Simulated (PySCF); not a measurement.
# One shape, several levels: CH3F2OSb (SMILES C[O][Sb]([F])[F])

We compute a comparison of 3 runs (HF/3-21G, HF/def2-SVP, TPSSh/def2-TZVP) of CH3F2OSb. The job is set up through a Python script.

Program for the calculation: PySCF 2.14.0.

### 1 The structure to begin with

CH3F2OSb has 8 atoms, charge 0, and is taken as a singlet. As SMILES, `C[O][Sb]([F])[F]`. Geometry: relaxed at PBE0-D4/def2-TZVP. This is one conformer, not always the lowest.

Bond lengths: C1–O2 1.421 Å, O2–Sb3 1.915 Å, Sb3–F4 1.903 Å, Sb3–F5 1.903 Å, C1–H6 1.093 Å, C1–H7 1.091 Å, C1–H8 1.093 Å. Angles: C1–O2–Sb3 123.0°, O2–Sb3–F4 96.7°, O2–Sb3–F5 96.7°, F4–Sb3–F5 92.5°, O2–C1–H6 111.3°, O2–C1–H7 107.3°, O2–C1–H8 111.3°, H6–C1–H7 109.0°, H6–C1–H8 109.0°, H7–C1–H8 109.0°.

### 2 Energy and gradient at HF/3-21G (run 1)

calc.py reads:

```python
import pyscf.grad
from pyscf import gto

mol = gto.Mole()
mol.atom = '''
C   -0.360600  -0.642300   0.798100
O    0.855500  -0.673600   0.064500
Sb   1.269400   0.579200  -1.324000
F   -0.405700   0.476800  -2.221700
F    0.757200   2.144500  -0.370200
H   -0.469500   0.298100   1.344800
H   -0.330200  -1.467000   1.512200
H   -1.224100  -0.772700   0.140400
'''
mol.basis = '3-21g'
mol.max_memory = 1860
mol.spin = 0
mol.charge = 0
mol.verbose = 4
mol.build()

myscf = mol.RHF()
myscf.conv_tol = 1e-10
myscf.kernel()
if not myscf.converged:
    myscf = myscf.newton().run(myscf.mo_coeff, myscf.mo_occ)

energy = myscf.e_tot
print('Final energy', energy)
grad = myscf.Gradients().kernel()
myscf.analyze()
```

On the command line:

```bash
$ OMP_NUM_THREADS=1 python calc.py
```

What it wrote:

```text
PySCF version 2.14.0

[... 88 lines left out ...]
MO #3   energy= -152.890537960393  occ= 2
[... 13 lines left out ...]
MO #17  energy= -20.4534472687045  occ= 2
[... 13 lines left out ...]
MO #31  energy= -0.929880524760978 occ= 2
[... 13 lines left out ...]
MO #45  energy= 0.109814379261185  occ= 0
[... 13 lines left out ...]
MO #59  energy= 1.3108028883746    occ= 0
[... 13 lines left out ...]
MO #73  energy= 3.8840185046789    occ= 0
[... 84 lines left out ...]
Dipole moment(X, Y, Z, Debye):  1.73317, -0.93641, -0.24926
```

Wall time 4.2 s (1 thread of Intel Xeon Platinum 8488C (Sapphire Rapids), shared host); peak memory 0.14 GiB.

### 3 Energy and forces at HF/def2-SVP (core potential) (run 2)

run.py reads:

```python
from pyscf import gto

mol = gto.M(
    atom='''
C       -0.360600      -0.642300       0.798100
O        0.855500      -0.673600       0.064500
Sb       1.269400       0.579200      -1.324000
F       -0.405700       0.476800      -2.221700
F        0.757200       2.144500      -0.370200
H       -0.469500       0.298100       1.344800
H       -0.330200      -1.467000       1.512200
H       -1.224100      -0.772700       0.140400
''',
    verbose=4,
    basis='def2-svp',
    max_memory=1860,
    ecp={'Sb': 'def2-svp'},
)

mf = mol.RHF()
mf.conv_tol = 1e-10
mf.kernel()
if not mf.converged:
    mf = mf.newton().run(mf.mo_coeff, mf.mo_occ)

e_tot = mf.e_tot
print('E(%s) = %.9f' % ('HF', e_tot))
grad = mf.nuc_grad_method().kernel()
dip = mf.dip_moment()
pop, q = mf.mulliken_pop()
```

On the command line:

```bash
$ OMP_NUM_THREADS=1 python run.py
```

What it wrote:

```text
PySCF version 2.14.0

[... 66 lines left out ...]
converged SCF energy = -552.403056455772
[... 12 lines left out ...]
Dipole moment(X, Y, Z, Debye):  1.99517, -1.11187, -0.25523
[... 106 lines left out ...]
charge of    7H =      0.04116
```

Wall time 9 s (1 thread of Intel Xeon Platinum 8488C (Sapphire Rapids), shared host); peak memory 0.2 GiB.

### 4 Energy and gradient at TPSSh/def2-TZVP (core potential) (run 3)

input.py reads:

```python
from pyscf import gto, dft

mol = gto.M(
    atom='''
C   -0.360600  -0.642300   0.798100
O    0.855500  -0.673600   0.064500
Sb   1.269400   0.579200  -1.324000
F   -0.405700   0.476800  -2.221700
F    0.757200   2.144500  -0.370200
H   -0.469500   0.298100   1.344800
H   -0.330200  -1.467000   1.512200
H   -1.224100  -0.772700   0.140400
''',
    max_memory=1860,
    spin=0,
    basis='def2-tzvp',
    verbose=4,
    ecp={'Sb': 'def2-svp'},
)

ks = dft.RKS(mol, xc='tpssh')
ks.grids.level = 5
ks.conv_tol = 1e-10
ks.kernel()
if not ks.converged:
    ks = ks.newton().run(ks.mo_coeff, ks.mo_occ)

etot = ks.e_tot
print('E(%s) = %.9f' % ('TPSSH', etot))
grad = ks.nuc_grad_method().kernel()
ks.analyze()
```

On the command line:

```bash
$ OMP_NUM_THREADS=1 python input.py
```

What it wrote:

```text
PySCF version 2.14.0

[... 126 lines left out ...]
MO #23  energy= -0.397564350143716 occ= 2
[... 33 lines left out ...]
MO #57  energy= 0.589340952347148  occ= 0
[... 33 lines left out ...]
MO #91  energy= 1.74208957412654   occ= 0
[... 33 lines left out ...]
MO #125 energy= 3.01358337786206   occ= 0
[... 33 lines left out ...]
MO #159 energy= 6.90762981553151   occ= 0
[... 34 lines left out ...]
WARN: Weak orthogonality for localized orbitals 1.9312759144930546e-09
[... 204 lines left out ...]
Dipole moment(X, Y, Z, Debye):  1.64511, -1.02755, -0.11044
```

Wall time 2.8 min (1 thread of Intel Xeon Platinum 8488C (Sapphire Rapids), shared host); peak memory 2.9 GiB.

### 5 Overview of the runs

| run | level | core potential | integration grid | energy (Eh) | dipole moment (D) | HOMO energy (eV) | LUMO energy (eV) | wall time |
| --- | --- | --- | --- | --- | --- | --- | --- | --- |
| 1 | HF/3-21G | – | – | -6597.391877 | 1.99 | -11.30 | 2.70 | 4.2 s |
| 2 | HF/def2-SVP (core potential) | def2-svp | – | -552.403056 | 2.30 | -11.92 | 2.12 | 9 s |
| 3 | TPSSh/def2-TZVP (core potential) | def2-svp | 5 | -555.211721 | 1.94 | -7.77 | -1.59 | 2.8 min |

### 6 What came out

| quantity | value |
| --- | --- |
| run 3: total energy | -555.21172 Eh |
| run 3: dipole moment | 1.94 D |
| run 3: HOMO energy | -7.77 eV |
| run 3: LUMO energy | -1.59 eV |
| run 3: HOMO–LUMO gap | 6.18 eV |
| run 3: largest force on an atom | 0.510 eV/Å |

In words: The dipole moment (its size) runs from 1.94 D (TPSSh/def2-TZVP) to 2.30 D (HF/def2-SVP). The two ends differ in method and basis. The HOMO–LUMO gap runs from 6.18 eV (TPSSh/def2-TZVP) to 14.03 eV (HF/def2-SVP). Some runs of one species differ in core potentials or relativity; totals across that change don't compare. In run 1 relativity is left out where basis or elements ask for it. All runs together took 3 min, the longest 2.8 min.
